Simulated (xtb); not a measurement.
# VN3H6Se (VSe(NH2)3): GFN0-xTB

What is the vertical singlet–triplet gap of VN3H6Se (VSe(NH2)3) at GFN0-xTB? 

The calculation is run with xtb 6.7.1.

3 further runs of the same task are left out: 3 set aside as unsound or not needed.

## 1. The structure to begin with

VN3H6Se: 11 atoms, total charge 0, spin state singlet. SMILES: `[NH2][V]([NH2])([NH2])=[Se]`. Geometry: a GFN2-xTB relaxation, a rough one for these elements and not checked as a minimum. This is one conformer, not always the lowest.

Bond lengths: V1–Se2 2.156 Å, V1–N3 1.764 Å, V1–N6 1.764 Å, V1–N9 1.764 Å, N3–H4 1.017 Å, N3–H5 1.018 Å, N6–H7 1.018 Å, N6–H8 1.018 Å, N9–H10 1.018 Å, N9–H11 1.018 Å. Some angles: Se2–V1–N3 107.6°, Se2–V1–N6 107.6°, Se2–V1–N9 107.6°, N3–V1–N6 111.2°, N3–V1–N9 111.2°, N6–V1–N9 111.3°, V1–N3–H4 124.5°, V1–N3–H5 125.5°, V1–N6–H7 125.6°, V1–N6–H8 124.3°.

## 2. Energy and forces at GFN0-xTB

start.xyz reads:

```xyz
11
start
V      0.00190     0.00299     0.33092
Se     0.01844     0.01953     2.48695
N      1.67904    -0.03217    -0.21507
H      1.99905     0.31677    -1.11570
H      2.47669    -0.32288     0.34632
N     -0.81464     1.47063    -0.20792
H     -0.96548     2.30495     0.35505
H     -1.28294     1.57019    -1.10606
N     -0.86850    -1.44214    -0.18443
H     -0.73652    -1.90206    -1.08246
H     -1.50704    -1.98580     0.39240
```

Run with:

```sh
$ xtb --grad --gfn 0 -- start.xyz > xtb.out
```

Output:

```text
* xtb version 6.7.1
[...]
          :  # basis functions                  44          :
[...]
          :  # electrons                        32          :
[...]
 Zeroth order Hamiltonian       ...        0 min,  0.000 sec ( 12.050%)
[...]
         ::                     SUMMARY                     ::
         :::::::::::::::::::::::::::::::::::::::::::::::::::::
         :: total energy             -17.300068003186 Eh    ::
         :: gradient norm              0.047611444995 Eh/a0 ::
         :: HOMO-LUMO gap              3.586221613914 eV    ::
         ::.................................................::
         :: H0 energy                -17.041127432080 Eh    ::
         :: repulsion energy           0.153141299735 Eh    ::
         :: electrostat energy        -0.408795737055 Eh    ::
         :: -> Gsolv                   0.000000000000 Eh    ::
         ::    -> Gsasa                0.000000000000 Eh    ::
         ::    -> Gshift               0.000000000000 Eh    ::
         :: dispersion energy         -0.003286133785 Eh    ::
         :: short-range corr.          0.000000000000 Eh    ::
         :: add. restraining           0.000000000000 Eh    ::
         :: total charge               0.000000000000 e     ::
         :::::::::::::::::::::::::::::::::::::::::::::::::::::
[...]
        16        2.0000           -0.4093843             -11.1399 (HOMO)
        17                         -0.2775930              -7.5537 (LUMO)
[...]
     #   Z          covCN         q      C6AA      α(0)
     1  23 V        3.265     1.472   108.339    19.162
     2  34 Se       0.852    -0.335   236.251    26.951
     3   7 N        2.507    -1.339    72.177    12.716
     4   1 H        0.869     0.482     0.355     0.933
     5   1 H        0.868     0.478     0.360     0.939
     6   7 N        2.507    -1.339    72.198    12.718
     7   1 H        0.868     0.478     0.359     0.939
     8   1 H        0.869     0.481     0.356     0.934
     9   7 N        2.507    -1.340    72.215    12.719
    10   1 H        0.869     0.482     0.355     0.933
    11   1 H        0.868     0.478     0.359     0.939
[...]
     #   Z sym  total        # sym  WBO       # sym  WBO       # sym  WBO
 ---------------------------------------------------------------------------
     1  23 V    2.012 --     2 Se   0.638     6 N    0.463     3 N    0.462
                             9 N    0.462
     2  34 Se   0.698 --     1 V    0.638
     3   7 N    2.479 --     5 H    0.991     4 H    0.989     1 V    0.462
     4   1 H    0.991 --     3 N    0.989
     5   1 H    0.993 --     3 N    0.991
     6   7 N    2.480 --     7 H    0.991     8 H    0.989     1 V    0.463
     7   1 H    0.993 --     6 N    0.991
     8   1 H    0.991 --     6 N    0.989
     9   7 N    2.479 --    11 H    0.991    10 H    0.989     1 V    0.462
    10   1 H    0.991 --     9 N    0.989
    11   1 H    0.993 --     9 N    0.991
 ---------------------------------------------------------------------------
[...]
          | TOTAL ENERGY              -17.300068003186 Eh   |
          | GRADIENT NORM               0.047611444995 Eh/α |
          | HOMO-LUMO GAP               3.586221613914 eV   |
           -------------------------------------------------
[...]
```

Standard error:

```text
normal termination of xtb
```

Run time: 0.038 s. Hardware: 1 thread of Intel Xeon Platinum 8259CL at 2.50GHz (Skylake/Cascade Lake), shared host.

## 3. The triplet, same level

coord reads:

```
$coord
      0.003590479637      0.005650281113      0.625348169161  v
      0.034846549738      0.036906351214      4.699654385638  se
      3.172925752292     -0.060792489429     -0.406423397623  n
      3.777657009433      0.598608544498     -2.108367437245  h
      4.680265795599     -0.610154771119      0.654449951480  h
     -1.539446490165      2.779087930658     -0.392911855832  n
     -1.824492778804      4.355724230956      0.670947260548  h
     -2.424405234327      2.967229063626     -2.090150477404  h
     -1.641227139237     -2.725249633368     -0.348522189165  n
     -1.391821085309     -3.594372472606     -2.045552940862  h
     -2.847892858856     -3.752618138282      0.741528531303  h
$end
```

Run with:

```sh
$ xtb coord --gfn 0 --grad --uhf 2 > xtb.out 2> xtb.err
```

Output (excerpt; [...] marks lines left out):

```text
* xtb version 6.7.1
[...]
          :  # basis functions                  44          :
[...]
          :  # electrons                        32          :
[...]
 Zeroth order Hamiltonian       ...        0 min,  0.000 sec ( 11.422%)
[...]
         ::                     SUMMARY                     ::
         :::::::::::::::::::::::::::::::::::::::::::::::::::::
         :: total energy             -17.170813835951 Eh    ::
         :: gradient norm              0.077855168083 Eh/a0 ::
         :: HOMO-LUMO gap              0.006731522402 eV    ::
         ::.................................................::
         :: H0 energy                -16.911873264843 Eh    ::
         :: repulsion energy           0.153141299731 Eh    ::
         :: electrostat energy        -0.408795737054 Eh    ::
         :: -> Gsolv                   0.000000000000 Eh    ::
         ::    -> Gsasa                0.000000000000 Eh    ::
         ::    -> Gshift               0.000000000000 Eh    ::
         :: dispersion energy         -0.003286133785 Eh    ::
         :: short-range corr.          0.000000000000 Eh    ::
         :: add. restraining           0.000000000000 Eh    ::
         :: total charge              -0.000000000000 e     ::
         :::::::::::::::::::::::::::::::::::::::::::::::::::::
[...]
        17        0.5325           -0.2775930              -7.5537 (HOMO)
        18        0.4675           -0.2773457              -7.5470 (LUMO)
[...]
          | TOTAL ENERGY              -17.170813835951 Eh   |
          | GRADIENT NORM               0.077855168083 Eh/α |
          | HOMO-LUMO GAP               0.006731522402 eV   |
           -------------------------------------------------
[...]
```

Standard error:

```text
normal termination of xtb
```

Run time: 0.042 s. Hardware: 1 thread of Intel Xeon Platinum 8259CL at 2.50GHz (Skylake/Cascade Lake), shared host.

## 4. Results

At GFN0-xTB:

| quantity | value |
| --- | --- |
| singlet: total energy | -17.30007 Eh |
| singlet: dipole moment | 13.18 D |
| singlet: HOMO energy | -11.14 eV |
| singlet: LUMO energy | -7.55 eV |
| singlet: HOMO–LUMO gap | 3.59 eV |
| singlet: dispersion energy | -8.63 kJ/mol |
| singlet: largest force on an atom | 1.732 eV/Å |
| singlet: mean polarisability (D4 model) | 89.9 bohr³ |
| triplet: total energy | -17.17081 Eh |
| triplet: dipole moment | 3.85 D |
| triplet: HOMO energy (partly filled) | -7.55 eV |
| triplet: LUMO energy | -7.55 eV |
| triplet: dispersion energy | -8.63 kJ/mol |
| triplet: largest force on an atom | 2.706 eV/Å |
| triplet: mean polarisability (D4 model) | 89.9 bohr³ |
| vertical energy of the triplet above the singlet | 3.517 eV |

The method runs without spin polarisation, so open shells lack the exchange term that lowers high spin: such gaps come out too high and can have the wrong sign. The largest force (singlet) is 1.73 eV/Å: the shape isn't a stationary point for this species at this level. At this shape the triplet lies 3.52 eV (339 kJ/mol) above the singlet.
